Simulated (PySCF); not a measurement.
# CH3BrGaN: NMR shifts at several levels of theory

Aim: compute the NMR shifts of CH3BrGaN (`C#[N+][GaH2-][Br]`) at several levels, and see how far they spread and what each costs.

Computed with PySCF 2.14.0, with density-fitted response routines of our own, on a single molecule in the gas phase. Atoms count from 0, in the outputs and in this text.

### Step 1. Starting geometry

7 atoms, charge 0, multiplicity 1; geometry from: GFN2-xTB. The atoms were then displaced at random by about 0.01 Å, so the start is not that level's minimum.

Bonds of the start (Å): C0–N1 1.16, N1–Ga2 2.16, Ga2–Br3 2.27, C0–H4 1.05, Ga2–H5 1.55, Ga2–H6 1.53.

### Step 2. Relaxing the molecule at PBE0-D3(BJ)/def2-SVP

What the job is given:

```
{"job": {"xc": "PBE0", "basis": "def2-SVP", "d3": "d3bj", "grid": 1, "shake": 0.01, "kind": "geom"}, "charge": 0, "multiplicity": 1}
C      1.950060    -0.149440    -0.084060
N      0.830810    -0.343580     0.151950
Ga    -1.316150    -0.094120     0.162000
Br    -1.283280     1.790530    -1.109490
H      2.946970     0.060760    -0.317130
H     -1.452810     0.119970     1.686750
H     -1.641660    -1.413230    -0.539950
```

On the command line:

```bash
OMP_NUM_THREADS=1 python probes_run.py task.json out
```

The driver reads the jobs from task.json and runs them one after another.

The log of the run:

```text
step   0  E = -4592.39654551  max force = 0.058420
step   1  E = -4592.39989439  max force = 0.007961
step   2  E = -4592.40039994  max force = 0.003548
step   3  E = -4592.40065504  max force = 0.003266
step   4  E = -4592.40066047  max force = 0.001067
step   5  E = -4592.40065973  max force = 0.001019
step   6  E = -4592.40065829  max force = 0.001114
step   7  E = -4592.40065786  max force = 0.001025
step   8  E = -4592.40065764  max force = 0.001028
step   9  E = -4592.40065749  max force = 0.001025
step  10  E = -4592.40065740  max force = 0.001029
step  11  E = -4592.40065736  max force = 0.001029
step  12  E = -4592.40065733  max force = 0.001029
step  13  E = -4592.40065729  max force = 0.001029
step  14  E = -4592.40065725  max force = 0.001030
step  15  E = -4592.40065722  max force = 0.001030
step  16  E = -4592.40065718  max force = 0.001029
step  17  E = -4592.40065714  max force = 0.001029
step  18  E = -4592.40065710  max force = 0.001030
step  19  E = -4592.40065707  max force = 0.001029
step  20  E = -4592.40065703  max force = 0.001029
step  21  E = -4592.40065699  max force = 0.001030
step  22  E = -4592.40065695  max force = 0.001030
step  23  E = -4592.40065691  max force = 0.001029
step  24  E = -4592.40065686  max force = 0.001030
step  25  E = -4592.40065682  max force = 0.001030
step  26  E = -4592.40065678  max force = 0.001029
step  27  E = -4592.40065673  max force = 0.001030
step  28  E = -4592.40065669  max force = 0.001030
step  29  E = -4592.40065665  max force = 0.001029
step  30  E = -4592.40065660  max force = 0.001030
step  31  E = -4592.40065656  max force = 0.001030
step  32  E = -4592.40065651  max force = 0.001029
step  33  E = -4592.40065647  max force = 0.001030
step  34  E = -4592.40065642  max force = 0.001030
step  35  E = -4592.40065637  max force = 0.001029
step  36  E = -4592.40065632  max force = 0.001030
step  37  E = -4592.40065628  max force = 0.001030
step  38  E = -4592.40065623  max force = 0.001029
step  39  E = -4592.40065618  max force = 0.001030
step  40  E = -4592.40065613  max force = 0.001030
step  41  E = -4592.40065608  max force = 0.001029
step  42  E = -4592.40065603  max force = 0.001030
step  43  E = -4592.40065598  max force = 0.001030
step  44  E = -4592.40065593  max force = 0.001029
step  45  E = -4592.40065588  max force = 0.001030
optimisation not converged
```

It took 3.7 min on 1 thread of Arm Neoverse V1, shared host; peak memory 0.46 GiB.

Relaxation path: (not every step is listed)

| step | energy from step 0 (eV) | largest force component (eV/Å) |
| --- | --- | --- |
| 0 | 0.0000 | 3.0041 |
| 1 | -0.0911 | 0.4094 |
| 2 | -0.1049 | 0.1824 |
| 3 | -0.1118 | 0.1679 |
| 4 | -0.1120 | 0.0549 |
| 5 | -0.1120 | 0.0524 |
| 6 | -0.1119 | 0.0573 |
| 7 | -0.1119 | 0.0527 |
| 8 | -0.1119 | 0.0529 |
| 11 | -0.1119 | 0.0529 |
| 14 | -0.1119 | 0.0530 |
| 17 | -0.1119 | 0.0529 |
| 20 | -0.1119 | 0.0529 |
| 23 | -0.1119 | 0.0529 |
| 26 | -0.1119 | 0.0529 |
| 29 | -0.1119 | 0.0529 |
| 32 | -0.1119 | 0.0529 |
| 35 | -0.1119 | 0.0529 |
| 38 | -0.1119 | 0.0529 |
| 40 | -0.1119 | 0.0530 |
| 41 | -0.1119 | 0.0529 |
| 42 | -0.1119 | 0.0530 |
| 43 | -0.1119 | 0.0530 |
| 44 | -0.1119 | 0.0529 |
| 45 | -0.1118 | 0.0530 |

Close pairs (by a distance rule), those that changed most:

| bond | before (Å) | after (Å) | change (Å) |
| --- | --- | --- | --- |
| Ga2–Br3 | 2.274 | 2.343 | +0.069 |
| C0–H4 | 1.045 | 1.082 | +0.037 |
| Ga2–H6 | 1.529 | 1.564 | +0.035 |
| N1–Ga2 | 2.161 | 2.184 | +0.022 |
| Ga2–H5 | 1.546 | 1.564 | +0.018 |
| C0–N1 | 1.160 | 1.148 | -0.012 |

The next job starts from the end point, and lists it.

The optimisation stopped before it met its thresholds, so this geometry is not quite a stationary point, and what follows inherits that.

| at the end point | value |
| --- | --- |
| point group (found at 0.08 Å tolerance) | Cs |
| rotational constants (GHz, main isotopes) | 4.020, 1.532, 1.129 |
| dipole moment (D) | 6.83 |

### Step 3. NMR shieldings: PBE0/6-31G*

What the job is given:

```
{"job": {"kind": "nmr", "xc": "PBE0", "basis": "6-31G*", "pop": true}, "charge": 0, "multiplicity": 1}
C      2.004482    -0.236393    -0.003624
N      0.859834    -0.231018     0.084140
Ga    -1.315602    -0.045630     0.125485
Br    -1.469576     1.882666    -1.196604
H      3.083449    -0.249143    -0.080828
H     -1.476027     0.220783     1.658426
H     -1.652763    -1.368780    -0.637352
```

With the program's defaults for keys left out, this is: GIAO PBE0/6-31G* NMR shielding, non-relativistic, gas phase.

The log of the run:

```text
coarse grid: 32464 points
cycle   1  E = -4592.3769426602  dE = -1.335e+00  |g| = 5.464e-01  |ddm| = 2.683e+00
cycle   2  E = -4592.2956463688  dE =  8.130e-02  |g| = 8.874e-01  |ddm| = 1.096e+00
cycle   3  E = -4592.4249794253  dE = -1.293e-01  |g| = 2.106e-01  |ddm| = 6.105e-01
cycle   4  E = -4592.4334147825  dE = -8.435e-03  |g| = 5.648e-02  |ddm| = 1.716e-01
cycle   5  E = -4592.4340476150  dE = -6.328e-04  |g| = 4.084e-03  |ddm| = 3.697e-02
cycle   6  E = -4592.4340510406  dE = -3.426e-06  |g| = 1.540e-03  |ddm| = 7.563e-03
final grid: 64680 points
cycle   7  E = -4592.4340672028  dE = -1.005e-07  |g| = 1.722e-03  |ddm| = 4.640e-03
cycle   8  E = -4592.4340670575  dE =  1.453e-07  |g| = 2.019e-03  |ddm| = 4.663e-03
cycle   9  E = -4592.4340678007  dE = -7.432e-07  |g| = 5.018e-04  |ddm| = 2.326e-03
cycle  10  E = -4592.4340678546  dE = -5.390e-08  |g| = 5.737e-05  |ddm| = 3.299e-04
cycle  11  E = -4592.4340678554  dE = -7.949e-10  |g| = 1.122e-05  |ddm| = 5.297e-05
converged SCF energy = -4592.4340678554

GIAO shielding tensors (ppm)
atom      isotropic    diamagn.    paramagn.     s11        s22        s33       span
  0 C       93.334     270.649    -177.315      6.414      9.526    264.062    257.648
  1 N       35.750     323.851    -288.101   -127.188   -118.046    352.482    479.670
  2 Ga    1652.809    2640.918    -988.109   1540.921   1670.326   1747.181    206.260
  3 Br    2799.175    3121.201    -322.027   2518.750   2896.735   2982.038    463.288
  4 H       28.132      26.959       1.173     23.235     23.491     37.670     14.435
  5 H       26.519      27.661      -1.142     20.076     21.267     38.215     18.139
  6 H       26.520      27.655      -1.135     20.075     21.270     38.214     18.139
```

It took 9.7 s on 1 thread of Arm Neoverse V1, shared host; peak memory 0.63 GiB.

Shifts follow as δ = σ(reference) − σ, with reference shieldings (ppm) from runs at the same level and on the same kind of geometry: ¹H TMS 31.96, ¹³C TMS 194.1, ¹⁵N NH3 259.4, ⁷¹Ga GaH4- 1880, ⁷⁹Br HBr 2580. The references are single molecules in the gas phase, so shifts against H2O, NH3, PH3, H3PO4 or CFCl3 are not on the usual liquid scales and can be off by tens of ppm. Shifts against hydride references such as AlH4− lie on their own scale. Atoms listed in one row are averaged.

| atoms | environment | σ (ppm) | δ (ppm) |
| --- | --- | --- | --- |
| C0 | nitrilium-type carbon | 93.3 | 100.8 |
| H5, H6 | hydrogen on a Ga bonded to Br, N | 26.52 | 5.44 |
| H4 | hydrogen on a nitrilium-type carbon | 28.13 | 3.83 |
| N1 | donor nitrogen of a Lewis adduct | 35.7 | 223.6 |
| Ga2 | Ga bonded to Br, N, 2 H | 1653 | 227 |
| Br3 | bromine bonded to Ga | 2799 | -219 |

Charges from the same density, by scheme (e):

| atoms | Mulliken | IAO | Hirshfeld | ESP fit |
| --- | --- | --- | --- | --- |
| C0 | 0.09 | 0.09 | 0.15 | 0.10 |
| N1 | -0.20 | -0.10 | -0.06 | -0.15 |
| Ga2 | -0.06 | 0.37 | 0.26 | 0.29 |
| Br3 | -0.26 | -0.34 | -0.28 | -0.31 |

Mayer bond orders: C0–N1 2.83, N1–Ga2 0.36, Ga2–Br3 1.01.

### Step 4. NMR shieldings: PBE0/def2-SVP

Same as in step 3 but for these lines:

```diff
@@ -1,2 +1,2 @@
-{"job": {"kind": "nmr", "xc": "PBE0", "basis": "6-31G*", "pop": true}, "charge": 0, "multiplicity": 1}
+{"job": {"kind": "nmr", "xc": "PBE0", "basis": "def2-SVP", "pop": true}, "charge": 0, "multiplicity": 1}
 C      2.004482    -0.236393    -0.003624
```

With the program's defaults for keys left out, this is: GIAO PBE0/def2-SVP NMR shielding, non-relativistic, gas phase.

The log of the run:

```text
coarse grid: 32464 points
cycle   1  E = -4592.3407176883  dE = -1.387e+00  |g| = 5.291e-01  |ddm| = 2.736e+00
cycle   2  E = -4592.2632817142  dE =  7.744e-02  |g| = 8.491e-01  |ddm| = 1.013e+00
cycle   3  E = -4592.3865299752  dE = -1.232e-01  |g| = 2.131e-01  |ddm| = 6.107e-01
cycle   4  E = -4592.3952925318  dE = -8.763e-03  |g| = 5.333e-02  |ddm| = 1.729e-01
cycle   5  E = -4592.3958599244  dE = -5.674e-04  |g| = 3.558e-03  |ddm| = 3.578e-02
cycle   6  E = -4592.3958625607  dE = -2.636e-06  |g| = 1.151e-03  |ddm| = 5.131e-03
final grid: 64680 points
cycle   7  E = -4592.3958673934  dE = -1.945e-07  |g| = 9.741e-04  |ddm| = 2.470e-03
cycle   8  E = -4592.3958674563  dE = -6.292e-08  |g| = 9.145e-04  |ddm| = 1.945e-03
cycle   9  E = -4592.3958676345  dE = -1.781e-07  |g| = 2.102e-04  |ddm| = 8.833e-04
cycle  10  E = -4592.3958676429  dE = -8.444e-09  |g| = 5.353e-05  |ddm| = 1.522e-04
cycle  11  E = -4592.3958676435  dE = -5.712e-10  |g| = 7.582e-06  |ddm| = 3.432e-05
converged SCF energy = -4592.3958676435

GIAO shielding tensors (ppm)
atom      isotropic    diamagn.    paramagn.     s11        s22        s33       span
  0 C       89.863     269.627    -179.764      2.331      5.399    261.860    259.529
  1 N       27.018     321.158    -294.140   -139.361   -131.588    352.003    491.364
  2 Ga    1627.426    2635.551   -1008.125   1504.687   1647.487   1730.104    225.418
  3 Br    2776.156    3122.401    -346.244   2477.938   2881.366   2969.165    491.226
  4 H       27.915      29.820      -1.904     22.942     23.174     37.630     14.687
  5 H       26.317      27.102      -0.785     20.076     21.179     37.695     17.618
  6 H       26.317      27.095      -0.778     20.076     21.183     37.693     17.618
```

It took 9.5 s on 1 thread of Arm Neoverse V1, shared host; peak memory 0.74 GiB.

This run: δ C0 103.9, N1 242.8, Ga2 192, Br3 -165, H5 5.02, H4 3.43 ppm (means over like atoms).

### Step 5. Nuclear shieldings: PBE0/def2-TZVP

Same as in step 4 but for these lines:

```diff
@@ -1,2 +1,2 @@
-{"job": {"kind": "nmr", "xc": "PBE0", "basis": "def2-SVP", "pop": true}, "charge": 0, "multiplicity": 1}
+{"job": {"kind": "nmr", "xc": "PBE0", "basis": "def2-TZVP", "pop": true}, "charge": 0, "multiplicity": 1}
 C      2.004482    -0.236393    -0.003624
```

Level: GIAO PBE0/def2-TZVP NMR shielding, non-relativistic, gas phase.

The log of the run:

```text
coarse grid: 32464 points
cycle   1  E = -4592.9885605752  dE = -1.337e+00  |g| = 7.909e-01  |ddm| = 2.228e+00
cycle   2  E = -4592.8924760257  dE =  9.608e-02  |g| = 1.147e+00  |ddm| = 9.781e-01
cycle   3  E = -4593.0469346982  dE = -1.545e-01  |g| = 2.780e-01  |ddm| = 5.708e-01
cycle   4  E = -4593.0606881807  dE = -1.375e-02  |g| = 8.497e-02  |ddm| = 1.533e-01
cycle   5  E = -4593.0620307567  dE = -1.343e-03  |g| = 7.418e-03  |ddm| = 4.067e-02
cycle   6  E = -4593.0620357667  dE = -5.010e-06  |g| = 1.807e-03  |ddm| = 5.700e-03
final grid: 64680 points
cycle   7  E = -4593.0620472598  dE =  3.644e-08  |g| = 2.043e-03  |ddm| = 3.266e-03
cycle   8  E = -4593.0620465530  dE =  7.068e-07  |g| = 2.826e-03  |ddm| = 3.378e-03
cycle   9  E = -4593.0620479729  dE = -1.420e-06  |g| = 7.875e-04  |ddm| = 1.831e-03
cycle  10  E = -4593.0620480987  dE = -1.259e-07  |g| = 1.017e-04  |ddm| = 3.973e-04
cycle  11  E = -4593.0620481003  dE = -1.506e-09  |g| = 1.316e-05  |ddm| = 4.955e-05
cycle  12  E = -4593.0620481003  dE = -3.638e-12  |g| = 2.419e-06  |ddm| = 8.813e-06
converged SCF energy = -4593.0620481003

GIAO shielding tensors (ppm)
atom      isotropic    diamagn.    paramagn.     s11        s22        s33       span
  0 C       73.621     273.234    -199.613    -22.260    -19.103    262.226    284.486
  1 N        5.049     311.433    -306.384   -173.022   -164.403    352.572    525.594
  2 Ga    1517.461    2638.516   -1121.055   1409.796   1523.567   1619.020    209.224
  3 Br    2751.976    3123.926    -371.949   2443.370   2885.932   2926.627    483.257
  4 H       27.752      28.293      -0.541     22.752     22.936     37.569     14.817
  5 H       26.306      26.786      -0.479     20.195     21.316     37.408     17.213
  6 H       26.307      26.781      -0.474     20.196     21.318     37.407     17.211
```

Run time: 21 s. Hardware: 1 thread of Arm Neoverse V1, shared host; peak memory 0.89 GiB.

Key values: δ C0 113.0, N1 260.9, Ga2 228, Br3 -146, H5 5.17, H4 3.73 ppm (means over like atoms).

[end of part 1 of 2]
